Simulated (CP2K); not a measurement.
**B2SiH4O (SMILES B[SiH]1BO1): AM1**

Aim: the energy difference between two shapes of B2SiH4O at AM1, from 2 runs. 

Program for the calculation: CP2K 2026.2.

1 further run of the same task is left out (set aside as unsound or not needed).

## 1. The structure to begin with

The species is B2SiH4O (8 atoms), meant as a singlet with charge 0. SMILES: `B[SiH]1BO1`. Geometry: relaxed at GFN2-xTB.

Bond lengths: B1–Si2 1.899 Å, Si2–B3 1.930 Å, Si2–O4 1.850 Å, B3–O4 1.297 Å, B1–H5 1.173 Å, B1–H6 1.173 Å, Si2–H7 1.471 Å, B3–H8 1.158 Å. Some angles: B1–Si2–B3 121.2°, B1–Si2–O4 111.5°, B3–Si2–O4 40.0°, Si2–B3–O4 66.7°, Si2–O4–B3 73.3°, B1–Si2–H7 128.4°, B3–Si2–H7 109.4°, O4–Si2–H7 99.8°, Si2–B1–H5 120.5°, Si2–B1–H6 121.8°.

## 2. Energy and forces at AM1

Input file molecule.xyz:

```xyz
8

B     -0.607740     1.499110    -0.345760
Si     0.561530     0.002190    -0.336640
B      0.006460    -1.694260     0.398330
O      0.509220    -0.890750     1.283210
H     -0.507300     2.328060    -1.169600
H     -1.549680     1.552200     0.351720
H      2.009430    -0.026850    -0.592750
H     -0.421920    -2.769680     0.411500
```

Input file mol.inp:

```
&FORCE_EVAL
   METHOD Quickstep
   &DFT
      &QS
         METHOD AM1
         EPS_DEFAULT 1.0E-10
         &SE
            &COULOMB
               CUTOFF [angstrom] 50
               RC_RANGE [angstrom] 0
            &END
            &EXCHANGE
               CUTOFF [angstrom] 50
               RC_RANGE [angstrom] 0
            &END
         &END
      &END
      # no periodic images
      &POISSON
         PERIODIC NONE
         POISSON_SOLVER ANALYTIC
      &END
      &SCF
         SCF_GUESS ATOMIC
         EPS_SCF 1.0E-06
         MAX_SCF 150
         ADDED_MOS 8
         &DIAGONALIZATION
            ALGORITHM STANDARD
         &END
         &MIXING
            METHOD DIRECT_P_MIXING
            ALPHA 0.4
         &END
      &END
      # extra output
      &PRINT
         &MOMENTS
            PERIODIC F
            REFERENCE COM
            MAX_MOMENT 1
         &END
         &MO ON
            ENERGIES T
            OCCUPATION_NUMBERS T
            NDIGITS 6
            &EACH
               QS_SCF 0
            &END
            ADD_LAST NUMERIC
         &END
         &HIRSHFELD OFF
         &END
      &END
   &END
   # structure
   &SUBSYS
      &CELL
         ABC 15.6 17.1 14.5
         PERIODIC NONE
      &END
      &TOPOLOGY
         COORD_FILE_NAME molecule.xyz
         COORD_FILE_FORMAT XYZ
         &CENTER_COORDINATES
         &END
      &END
   &END
   &PRINT
      &FORCES ON
      &END
   &END
&END

&GLOBAL
   PROJECT_NAME mol
   RUN_TYPE ENERGY_FORCE
   PRINT_LEVEL MEDIUM
&END
```

The run is started by

```
$ OMP_NUM_THREADS=1 cp2k.psmp -i mol.inp -o mol.out
```

Log:

```text
CP2K| version string:                                       CP2K version 2026.2
[...]
 GLOBAL| Method name                                                        CP2K
[...]
 GLOBAL| Run type                                                   ENERGY_FORCE
[...]
                             - Atoms:                                          8
[...]
                             - Spherical basis functions:                     20
[...]
 Number of electrons:                                                         20
[...]
     1 P_Mix/Diag. 0.40E+00    0.0     0.78892917       -16.9876803842 -1.70E+01
[...]
    19 DIIS/Diag.  0.16E-06    0.0     0.00000083       -21.9221362391 -6.96E-13
  *** SCF run converged in    19 steps ***
  Core-core repulsion energy [eV]:                            946.73804973017798
  Core Hamiltonian energy [eV]:                              -926.66413089559944
  Two-electron integral energy [eV]:                        -1233.21116598274943
  Electronic energy [eV]:                                   -1543.26971388697416
  Total energy [eV]:                                         -596.53166415679607
  Atomic reference energy [eV]:                               596.21089984427908
  Heat of formation [kcal/mol]:                                -7.39700135762920
[...]
 SE_DIPOLE| Moment [Debye]          0.64696421       1.05057456       0.58619777
 SE_DIPOLE| Derivative [a.u.]       0.00000000       0.00000000       0.00000000
 ENERGY| Total FORCE_EVAL ( QS ) energy [hartree]            -21.922136239060844
 FORCES| Atomic forces [hartree/bohr]
 FORCES|   Atom     x               y               z               |f|
 FORCES|      1  1.98514558E-02 -3.02913031E-02 -1.13503801E-02   3.79535831E-02
 FORCES|      2 -7.09290819E-03  2.39777354E-02 -7.50119564E-03   2.61057288E-02
 FORCES|      3  1.39523925E-02  3.01075439E-02  1.00975858E-02   3.46856555E-02
 FORCES|      4 -1.03274917E-02 -2.60097104E-02  1.40349164E-02   3.13072036E-02
 FORCES|      5  2.60573779E-03  1.09699572E-02 -7.18845050E-03   1.33717482E-02
 FORCES|      6 -6.99843885E-03  6.10946881E-04  1.10387371E-02   1.30845374E-02
 FORCES|      7 -5.71473536E-03  4.84534738E-03 -7.06025245E-03   1.02947927E-02
 FORCES|      8 -6.27601195E-03 -1.42105173E-02 -2.07096061E-03   1.56721411E-02
 FORCES| Sum    -9.71445147E-17 -2.77555756E-16  1.04083409E-16
 FORCES| Total atomic force                                       3.11941678E-16
[...]
```

Run time: 0.22 s. Hardware: 1 thread of Arm Neoverse V2, shared host.

## 3. The distorted shape

Input file molecule.xyz:

```xyz
8

B     -0.606378     1.498630    -0.332146
Si     0.588479     0.011232    -0.367962
B      0.013503    -1.716951     0.392842
O      0.515472    -0.900999     1.270762
H     -0.485073     2.311696    -1.161236
H     -1.537301     1.558083     0.369461
H      2.033187    -0.008547    -0.628183
H     -0.436146    -2.779521     0.431393
```

Input file calc.inp:

```
&GLOBAL
    PROJECT calc
    RUN_TYPE ENERGY_FORCE
    PRINT_LEVEL MEDIUM
&END

&FORCE_EVAL
    METHOD QS
    &DFT
        CHARGE 0
        MULTIPLICITY 1
        &QS
            METHOD AM1
            EPS_DEFAULT 1.0E-10
            &SE
                &COULOMB
                    CUTOFF [angstrom] 50
                    RC_RANGE [angstrom] 0
                &END
                &EXCHANGE
                    CUTOFF [angstrom] 50
                    RC_RANGE [angstrom] 0
                &END
            &END
        &END
        &POISSON
            PERIODIC NONE
            POISSON_SOLVER ANALYTIC
        &END
        &SCF
            SCF_GUESS ATOMIC
            EPS_SCF 1.0E-06
            MAX_SCF 150
            ADDED_MOS 8
            &DIAGONALIZATION
                ALGORITHM STANDARD
            &END
            &MIXING
                METHOD DIRECT_P_MIXING
                ALPHA 0.4
            &END
        &END
        &PRINT
            &MOMENTS
                PERIODIC F
                REFERENCE COM
                MAX_MOMENT 1
            &END
            &MO ON
                ENERGIES T
                OCCUPATION_NUMBERS T
                NDIGITS 6
                &EACH
                    QS_SCF 0
                &END
                ADD_LAST NUMERIC
            &END
            &HIRSHFELD OFF
            &END
        &END
    &END
    &SUBSYS
        &CELL
            ABC [angstrom] 15.6 17.1 14.4
            PERIODIC NONE
        &END
        &TOPOLOGY
            COORD_FILE_NAME molecule.xyz
            COORD_FILE_FORMAT XYZ
            &CENTER_COORDINATES
            &END
        &END
    &END
    &PRINT
        &FORCES ON
        &END
    &END
&END
```

The run is started by

```
$ OMP_NUM_THREADS=1 cp2k.psmp calc.inp > calc.out
```

Log:

```text
CP2K| version string:                                       CP2K version 2026.2
[...]
 GLOBAL| Method name                                                        CP2K
[...]
 GLOBAL| Run type                                                   ENERGY_FORCE
[...]
                             - Atoms:                                          8
[...]
                             - Spherical basis functions:                     20
[...]
 Number of electrons:                                                         20
[...]
     1 P_Mix/Diag. 0.40E+00    0.0     0.78573310       -16.9993658306 -1.70E+01
[...]
    17 DIIS/Diag.  0.26E-06    0.0     0.00000068       -21.9209914785 -5.81E-11
  *** SCF run converged in    17 steps ***
  Core-core repulsion energy [eV]:                            942.70467934202691
  Core Hamiltonian energy [eV]:                              -926.78697152502832
  Two-electron integral energy [eV]:                        -1224.83644290786992
  Electronic energy [eV]:                                   -1539.20519297896340
  Total energy [eV]:                                         -596.50051363693649
  Atomic reference energy [eV]:                               596.21089984427908
  Heat of formation [kcal/mol]:                                -6.67865324750236
[...]
 SE_DIPOLE| Moment [Debye]          0.69226468       1.16616311       0.50358333
 SE_DIPOLE| Derivative [a.u.]       0.00000000       0.00000000       0.00000000
 ENERGY| Total FORCE_EVAL ( QS ) energy [hartree]            -21.920991478470462
 FORCES| Atomic forces [hartree/bohr]
 FORCES|   Atom     x               y               z               |f|
 FORCES|      1  2.61255216E-02 -3.47385773E-02 -1.28567638E-02   4.53277840E-02
 FORCES|      2 -1.28723831E-02  1.38352172E-02  5.28910097E-03   1.96236100E-02
 FORCES|      3  1.93174626E-02  4.34066046E-02  1.47771147E-02   4.97560127E-02
 FORCES|      4 -1.15700575E-02 -2.60756181E-02 -6.39042280E-04   2.85344084E-02
 FORCES|      5  1.61259799E-03  1.49161515E-02 -9.88778649E-03   1.79683157E-02
 FORCES|      6 -9.81864852E-03  6.34220041E-04  1.31480114E-02   1.64218847E-02
 FORCES|      7 -5.70777369E-03  4.48557226E-03 -6.34870212E-03   9.64391299E-03
 FORCES|      8 -7.08671935E-03 -1.64635702E-02 -3.48193233E-03   1.82590960E-02
 FORCES| Sum     2.77555756E-17 -1.80411242E-16  5.55111512E-17
 FORCES| Total atomic force                                       1.90788039E-16
[...]
```

Run time: 0.22 s. Hardware: 1 thread of Arm Neoverse V2, shared host.

## 4. Summary of results

Level: AM1.

```
                                                  quantity          value
                                 first shape: total energy   -21.92214 Eh
                                first shape: dipole moment         1.37 D
                                  first shape: HOMO energy       -9.20 eV
                                  first shape: LUMO energy       -0.57 eV
                                first shape: HOMO–LUMO gap        8.63 eV
    first shape: heat of formation at this unrelaxed shape  -7.4 kcal/mol
                     first shape: largest force on an atom     1.952 eV/Å
                             distorted shape: total energy   -21.92099 Eh
                            distorted shape: dipole moment         1.45 D
                              distorted shape: HOMO energy       -9.08 eV
                              distorted shape: LUMO energy       -0.59 eV
                            distorted shape: HOMO–LUMO gap        8.49 eV
distorted shape: heat of formation at this unrelaxed shape  -6.7 kcal/mol
                 distorted shape: largest force on an atom     2.559 eV/Å
                    energy change with the atoms displaced       0.031 eV
```

In words: With the atoms displaced the energy rises by 0.03 eV (0.7 kcal/mol). The first shape isn't relaxed at this level, so the change isn't measured from a minimum. The largest force (first shape) is 1.95 eV/Å: the shape isn't a stationary point for this species at this level.
